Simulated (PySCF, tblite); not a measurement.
# C₂BrF₂N: NMR shieldings, spin-spin couplings, relativistic core levels, part 3 of 3

tblite 0.8.0 and PySCF 2.14.0. Atoms count from 0.

## 12. Relativistic core levels: PBE0/pcJ-1 Br:dyall-v2z, spin-free

What the job is given:

```
{"job": {"kind": "hxps", "xc": "PBE0", "basis": {"default": "pcJ-1", "Br": "dyall-v2z"}, "rel": "sf", "holes": [[5, "3d"]]}, "charge": 0, "multiplicity": 1}
N     -1.670303     1.145597     0.846640
C     -0.778161     0.579240     0.380750
C      0.359341    -0.134382    -0.227014
F      0.273161    -0.085251    -1.550608
F      1.503079     0.425497     0.147383
Br     0.328836    -1.985607     0.352422
```

Level: PBE0/pcJ-1 Br:dyall-v2z core ionisation, delta-SCF with one localised hole, spin-free X2C, Gaussian nuclei, gas phase.

Standard output:

```text
spin-free SCF
coarse grid: 33416 points
cycle   1  E = -2936.3436519461  dE =  9.309e-01  |g| = 9.448e-01  |ddm| = 2.508e+00
cycle   2  E = -2935.8205066460  dE =  5.231e-01  |g| = 1.908e+00  |ddm| = 1.669e+00
cycle   3  E = -2936.4969650922  dE = -6.765e-01  |g| = 2.857e-01  |ddm| = 1.209e+00
cycle   4  E = -2936.5093621565  dE = -1.240e-02  |g| = 1.315e-01  |ddm| = 2.194e-01
cycle   5  E = -2936.5128382008  dE = -3.476e-03  |g| = 1.702e-02  |ddm| = 8.240e-02
cycle   6  E = -2936.5128629237  dE = -2.472e-05  |g| = 2.756e-03  |ddm| = 1.028e-02
cycle   7  E = -2936.5128635135  dE = -5.899e-07  |g| = 8.403e-04  |ddm| = 1.989e-03
final grid: 69696 points
cycle   8  E = -2936.5130158355  dE = -1.633e-08  |g| = 1.176e-03  |ddm| = 1.171e-03
cycle   9  E = -2936.5130155652  dE =  2.703e-07  |g| = 1.633e-03  |ddm| = 1.674e-03
cycle  10  E = -2936.5130159367  dE = -3.715e-07  |g| = 4.673e-04  |ddm| = 1.211e-03
cycle  11  E = -2936.5130159750  dE = -3.828e-08  |g| = 2.019e-04  |ddm| = 3.582e-04
cycle  12  E = -2936.5130159822  dE = -7.248e-09  |g| = 2.054e-05  |ddm| = 1.123e-04
converged SCF energy = -2936.5130159822
two-component SCF
cycle   1  E = -2936.5130159824  dE = -2.937e+03  |FDS-SDF| = 2.054e-05
cycle   2  E = -2936.5130159824  dE = -3.502e-11  |FDS-SDF| = 1.956e-05
converged, E = -2936.5130159824

Field gradients (au) and densities at the nuclei (bohr^-3)
atom        Vxx        Vyy        Vzz        centre      nuclear mean
  0 N      0.4580     0.5306    -0.9886        205.487        205.482
  1 C      0.1233     0.1399    -0.2633        126.188        126.186
  2 C      0.0297     0.1917    -0.2214        125.763        125.761
  3 F     -1.4548    -1.5549     3.0097        449.702        449.683
  4 F     -1.4548    -1.5552     3.0100        449.702        449.683
  5 Br    -4.4112    -4.4251     8.8363      40814.569      40754.815
without picture change
  5 Br                           9.1385                     66242.407

Core orbital energies (eV)
atom   shell        mean    spread
  5 Br 1s       -13366.081   0.000
  5 Br 2s        -1755.271   0.000
  5 Br 3s         -248.258   0.000
  5 Br 4s          -23.540   0.000
  5 Br 2p1/2     -1547.104   0.000
  5 Br 2p3/2     -1546.989   0.000
  5 Br 3p1/2      -182.141   0.000
  5 Br 3p3/2      -181.746   0.002
  5 Br 3d3/2       -72.132   0.114
  5 Br 3d5/2       -71.858   0.322

hole in 3d5/2 of atom 5
cycle   1  E = -2933.3017703118  dE = -2.933e+03  |FDS-SDF| = 2.210e+00
cycle   2  E = -2933.4118191949  dE = -1.100e-01  |FDS-SDF| = 2.203e+00
cycle   3  E = -2933.6593722374  dE = -2.476e-01  |FDS-SDF| = 1.911e-01
cycle   4  E = -2933.6589762742  dE =  3.960e-04  |FDS-SDF| = 1.694e-01
cycle   5  E = -2933.6641470523  dE = -5.171e-03  |FDS-SDF| = 3.258e-02
cycle   6  E = -2933.6643368650  dE = -1.898e-04  |FDS-SDF| = 1.074e-02
cycle   7  E = -2933.6643558297  dE = -1.896e-05  |FDS-SDF| = 1.564e-03
cycle   8  E = -2933.6643565400  dE = -7.103e-07  |FDS-SDF| = 6.421e-04
cycle   9  E = -2933.6643567374  dE = -1.975e-07  |FDS-SDF| = 2.251e-04
cycle  10  E = -2933.6643567892  dE = -5.174e-08  |FDS-SDF| = 9.578e-05
converged, E = -2933.6643567892

Core binding energies (eV)
atom   line    delta-SCF   -orbital   splitting
  5 Br 3d         77.411      71.97         -
```

Wall time 50 s (1 thread of Arm Neoverse V1, shared host); peak memory 0.96 GiB.

## 13. Relativistic core levels: PBE0/pcJ-1 Br:dyall-v2z, non-relativistic

What the job is given:

```
{"job": {"kind": "hxps", "xc": "PBE0", "basis": {"default": "pcJ-1", "Br": "dyall-v2z"}, "rel": "nr", "holes": [[5, "3d"]]}, "charge": 0, "multiplicity": 1}
N     -1.670303     1.145597     0.846640
C     -0.778161     0.579240     0.380750
C      0.359341    -0.134382    -0.227014
F      0.273161    -0.085251    -1.550608
F      1.503079     0.425497     0.147383
Br     0.328836    -1.985607     0.352422
```

Level: PBE0/pcJ-1 Br:dyall-v2z core ionisation, delta-SCF with one localised hole, non-relativistic, Gaussian nuclei, gas phase.

Standard output:

```text
non-relativistic SCF
coarse grid: 33416 points
cycle   1  E = -2903.9415073605  dE = -2.038e+01  |g| = 2.380e+00  |ddm| = 2.574e+00
cycle   2  E = -2903.4549621197  dE =  4.865e-01  |g| = 2.031e+00  |ddm| = 1.621e+00
cycle   3  E = -2903.7451714964  dE = -2.902e-01  |g| = 1.365e+00  |ddm| = 1.811e+00
cycle   4  E = -2904.0989683369  dE = -3.538e-01  |g| = 4.218e-01  |ddm| = 9.198e-01
cycle   5  E = -2904.1277801954  dE = -2.881e-02  |g| = 1.201e-01  |ddm| = 2.831e-01
cycle   6  E = -2904.1302783195  dE = -2.498e-03  |g| = 3.185e-02  |ddm| = 7.406e-02
cycle   7  E = -2904.1303459861  dE = -6.767e-05  |g| = 3.365e-03  |ddm| = 1.275e-02
cycle   8  E = -2904.1303479200  dE = -1.934e-06  |g| = 6.557e-04  |ddm| = 2.174e-03
final grid: 69696 points
cycle   9  E = -2904.1303494738  dE =  1.872e-07  |g| = 1.180e-03  |ddm| = 1.364e-03
cycle  10  E = -2904.1303481339  dE =  1.340e-06  |g| = 2.799e-03  |ddm| = 2.302e-03
cycle  11  E = -2904.1303497579  dE = -1.624e-06  |g| = 2.116e-04  |ddm| = 1.611e-03
cycle  12  E = -2904.1303497669  dE = -8.963e-09  |g| = 4.419e-05  |ddm| = 1.784e-04
converged SCF energy = -2904.1303497669
two-component SCF
cycle   1  E = -2904.1303497669  dE = -2.904e+03  |FDS-SDF| = 4.419e-05
cycle   2  E = -2904.1303497668  dE =  9.368e-11  |FDS-SDF| = 5.123e-05
converged, E = -2904.1303497668

Field gradients (au) and densities at the nuclei (bohr^-3)
atom        Vxx        Vyy        Vzz        centre      nuclear mean
  0 N      0.4584     0.5315    -0.9900        204.196        204.189
  1 C      0.1231     0.1397    -0.2628        125.614        125.611
  2 C      0.0311     0.1913    -0.2223        125.188        125.186
  3 F     -1.4518    -1.5536     3.0054        444.949        444.923
  4 F     -1.4518    -1.5539     3.0057        444.948        444.922
  5 Br    -4.1390    -4.1513     8.2903      29276.049      29252.221

Core orbital energies (eV)
atom   shell        mean    spread
  5 Br 1s       -13149.566   0.000
  5 Br 2s        -1705.069   0.000
  5 Br 3s         -239.893   0.000
  5 Br 4s          -22.897   0.000
  5 Br 2p1/2     -1535.603   0.000
  5 Br 2p3/2     -1535.488   0.000
  5 Br 3p1/2      -180.386   0.000
  5 Br 3p3/2      -179.994   0.002
  5 Br 3d3/2       -73.809   0.111
  5 Br 3d5/2       -73.541   0.316

hole in 3d5/2 of atom 5
cycle   1  E = -2900.8554109324  dE = -2.901e+03  |FDS-SDF| = 2.213e+00
cycle   2  E = -2900.9696123625  dE = -1.142e-01  |FDS-SDF| = 2.180e+00
cycle   3  E = -2901.2128395244  dE = -2.432e-01  |FDS-SDF| = 1.904e-01
cycle   4  E = -2901.2123758479  dE =  4.637e-04  |FDS-SDF| = 1.705e-01
cycle   5  E = -2901.2176237335  dE = -5.248e-03  |FDS-SDF| = 3.273e-02
cycle   6  E = -2901.2178157070  dE = -1.920e-04  |FDS-SDF| = 1.047e-02
cycle   7  E = -2901.2178337292  dE = -1.802e-05  |FDS-SDF| = 1.570e-03
cycle   8  E = -2901.2178344322  dE = -7.030e-07  |FDS-SDF| = 6.311e-04
cycle   9  E = -2901.2178346215  dE = -1.893e-07  |FDS-SDF| = 2.184e-04
cycle  10  E = -2901.2178346696  dE = -4.805e-08  |FDS-SDF| = 9.433e-05
converged, E = -2901.2178346696

Core binding energies (eV)
atom   line    delta-SCF   -orbital   splitting
  5 Br 3d          79.15      73.65         -
```

Wall time 45 s (1 thread of Arm Neoverse V1, shared host); peak memory 0.89 GiB.

## 14. NMR shieldings: PBE0/pcJ-1 Br:dyall-v2z (no two-electron spin-orbit screening), spin–orbit

What the job is given:

```
{"job": {"kind": "hnmr", "xc": "PBE0", "basis": {"default": "pcJ-1", "Br": "dyall-v2z"}, "rel": "so", "snso": false}, "charge": 0, "multiplicity": 1}
N     -1.670303     1.145597     0.846640
C     -0.778161     0.579240     0.380750
C      0.359341    -0.134382    -0.227014
F      0.273161    -0.085251    -1.550608
F      1.503079     0.425497     0.147383
Br     0.328836    -1.985607     0.352422
```

Level: PBE0/pcJ-1 Br:dyall-v2z GIAO NMR shielding, X2C with spin-orbit coupling, one-electron part alone, Gaussian nuclei, gas phase.

Standard output:

```text
spin-free SCF
coarse grid: 33416 points
cycle   1  E = -2936.3436519461  dE =  9.309e-01  |g| = 9.448e-01  |ddm| = 2.508e+00
cycle   2  E = -2935.8205066460  dE =  5.231e-01  |g| = 1.908e+00  |ddm| = 1.669e+00
cycle   3  E = -2936.4969650922  dE = -6.765e-01  |g| = 2.857e-01  |ddm| = 1.209e+00
cycle   4  E = -2936.5093621565  dE = -1.240e-02  |g| = 1.315e-01  |ddm| = 2.194e-01
cycle   5  E = -2936.5128382008  dE = -3.476e-03  |g| = 1.702e-02  |ddm| = 8.240e-02
cycle   6  E = -2936.5128629237  dE = -2.472e-05  |g| = 2.756e-03  |ddm| = 1.028e-02
cycle   7  E = -2936.5128635135  dE = -5.899e-07  |g| = 8.403e-04  |ddm| = 1.989e-03
final grid: 69696 points
cycle   8  E = -2936.5130158355  dE = -1.633e-08  |g| = 1.176e-03  |ddm| = 1.171e-03
cycle   9  E = -2936.5130155652  dE =  2.703e-07  |g| = 1.633e-03  |ddm| = 1.674e-03
cycle  10  E = -2936.5130159367  dE = -3.715e-07  |g| = 4.673e-04  |ddm| = 1.211e-03
cycle  11  E = -2936.5130159750  dE = -3.828e-08  |g| = 2.019e-04  |ddm| = 3.582e-04
cycle  12  E = -2936.5130159822  dE = -7.248e-09  |g| = 2.054e-05  |ddm| = 1.123e-04
converged SCF energy = -2936.5130159822
two-component SCF
cycle   1  E = -2936.4377056484  dE = -2.936e+03  |FDS-SDF| = 2.324e+01
cycle   2  E = -2936.6012930330  dE = -1.636e-01  |FDS-SDF| = 1.029e-01
cycle   3  E = -2936.6014665547  dE = -1.735e-04  |FDS-SDF| = 4.813e-03
cycle   4  E = -2936.6014833542  dE = -1.680e-05  |FDS-SDF| = 2.322e-03
cycle   5  E = -2936.6014859632  dE = -2.609e-06  |FDS-SDF| = 1.283e-03
cycle   6  E = -2936.6014871092  dE = -1.146e-06  |FDS-SDF| = 2.636e-04
cycle   7  E = -2936.6014871386  dE = -2.944e-08  |FDS-SDF| = 2.629e-04
cycle   8  E = -2936.6014871532  dE = -1.455e-08  |FDS-SDF| = 5.349e-05
converged, E = -2936.6014871532

Field gradients (au) and densities at the nuclei (bohr^-3)
atom        Vxx        Vyy        Vzz        centre      nuclear mean
  0 N      0.4578     0.5307    -0.9885        205.487        205.482
  1 C      0.1234     0.1400    -0.2635        126.188        126.186
  2 C      0.0292     0.1924    -0.2216        125.763        125.761
  3 F     -1.4544    -1.5547     3.0092        449.702        449.683
  4 F     -1.4544    -1.5551     3.0094        449.702        449.683
  5 Br    -4.4032    -4.4170     8.8202      40818.301      40758.547
without picture change
  5 Br                           9.1172                     66241.785

Core orbital energies (eV)
atom   shell        mean    spread
  5 Br 1s       -13365.881   0.000
  5 Br 2s        -1755.230   0.000
  5 Br 3s         -248.249   0.000
  5 Br 4s          -23.538   0.000
  5 Br 2p1/2     -1580.826   0.000
  5 Br 2p3/2     -1530.567   0.077
  5 Br 3p1/2      -186.835   0.000
  5 Br 3p3/2      -179.465   0.259
  5 Br 3d3/2       -72.878   0.291
  5 Br 3d5/2       -71.358   0.390

Shielding tensors (ppm)
atom      isotropic    diamagn.    paramagn.     s11        s22        s33       span
  0 N       -50.82      335.63     -386.45    -213.54    -186.35     247.43     460.97
  1 C        69.25      259.79     -190.53     -50.22     -43.31     301.29     351.51
  2 C        87.48      233.51     -146.03      63.27      80.89     118.29      55.01
  3 F       237.70      467.88     -230.17     156.79     268.36     287.96     131.16
  4 F       238.09      467.90     -229.81     156.94     269.09     288.25     131.31
  5 Br     1902.07     2985.62    -1083.55    1148.29    1403.12    3154.79    2006.50
```

Run time: 1.7 min. Hardware: 1 thread of Arm Neoverse V1, shared host; peak memory 1.2 GiB.

From this job:

| quantity | value |
| --- | --- |
| energy from spin-orbit coupling | -0.0885 Eh |

## 15. Shieldings side by side

```csv
run,Br5,C2,F3,F4,N0,C1,time
"step 5, PBE0/pcJ-1 Br:dyall-v2z, spin–orbit",1897.2,86.0,237.3,237.7,-50.8,69.4,1.7 min
"step 8, PBE0/pcJ-1 Br:dyall-v2z, non-relativistic",1596.6,62.7,232.0,232.4,-53.7,68.7,28 s
"step 10, PBE0/pcJ-1 Br:dyall-v2z, spin-free",1549.6,61.8,231.0,231.4,-53.6,68.7,34 s
"step 14, PBE0/pcJ-1 Br:dyall-v2z (no two-electron spin-orbit screening), spin–orbit (one-electron part alone)",1902.1,87.5,237.7,238.1,-50.8,69.3,1.7 min
```

## 16. What came out

This closing draws on all 3 parts.

| quantity | value |
| --- | --- |
| strongest single infrared mode (GFN2-xTB) | 1064 cm⁻¹, 228 km/mol |
| zero-point energy (GFN2-xTB) | 11.9 kcal/mol |
| point group | Cs |
| rotational constants (main isotopes) | 3.47, 1.74, 1.46 GHz |
| energy from spin-orbit coupling (step 5, PBE0/pcJ-1 Br:dyall-v2z, spin–orbit) | -0.0781 Eh |
| shieldings (step 5, PBE0/pcJ-1 Br:dyall-v2z, spin–orbit) | N0 -50.8, C1 69.4, C2 86.0, F3 237.3, F4 237.7, Br5 1897.2 ppm |
| energy from spin-orbit coupling (step 6, PBE0/pcJ-1 Br:dyall-v2z, spin–orbit) | -0.0781 Eh |
| largest reduced coupling (step 6, PBE0/pcJ-1 Br:dyall-v2z, spin–orbit) | Br5–C2: J = -197.1 Hz, K = -259·10¹⁹ T²/J |
| Br5 3d5/2 binding energy (step 7, PBE0/pcJ-1 Br:dyall-v2z, spin–orbit) | 77.2 eV, 3d3/2 78.3 eV |
| energy from spin-orbit coupling (step 7, PBE0/pcJ-1 Br:dyall-v2z, spin–orbit) | -0.0781 Eh |
| shieldings (step 8, PBE0/pcJ-1 Br:dyall-v2z, non-relativistic) | N0 -53.7, C1 68.7, C2 62.7, F3 232.0, F4 232.4, Br5 1596.6 ppm |
| largest reduced coupling (step 9, PBE0/pcJ-1 Br:dyall-v2z, non-relativistic) | Br5–C2: J = -190.1 Hz, K = -250·10¹⁹ T²/J |
| shieldings (step 10, PBE0/pcJ-1 Br:dyall-v2z, spin-free) | N0 -53.6, C1 68.7, C2 61.8, F3 231.0, F4 231.4, Br5 1549.6 ppm |
| largest reduced coupling (step 11, PBE0/pcJ-1 Br:dyall-v2z, spin-free) | Br5–C2: J = -222.4 Hz, K = -293·10¹⁹ T²/J |
| Br5 3d binding energy (step 12, PBE0/pcJ-1 Br:dyall-v2z, spin-free) | 77.4 eV |
| Br5 3d binding energy (step 13, PBE0/pcJ-1 Br:dyall-v2z, non-relativistic) | 79.2 eV |
| energy from spin-orbit coupling (step 14, PBE0/pcJ-1 Br:dyall-v2z (no two-electron spin-orbit screening), spin–orbit (one-electron part alone)) | -0.0885 Eh |
| shieldings (step 14, PBE0/pcJ-1 Br:dyall-v2z (no two-electron spin-orbit screening), spin–orbit (one-electron part alone)) | N0 -50.8, C1 69.3, C2 87.5, F3 237.7, F4 238.1, Br5 1902.1 ppm |

In words: All 12 modes are real, so the xTB geometry is a minimum. The strongest single mode, at 1064 cm⁻¹, moves mainly C2. Unscaled tight-binding wavenumbers are off by several per cent, some by more. Its intensities can rank the bands wrongly. Over 7 steps the energy fell by 0.022 eV; of the close pairs, C2–Br5 changed most, 1.983 to 1.940 Å (PBE0/def2-SVP). No frequency check was run at this level, so the end point may be a saddle. In step 5, Br5 has the widest tensor, 2020 ppm. Br5 moves most between the runs, by 352 ppm; the labels say what changes from run to run.
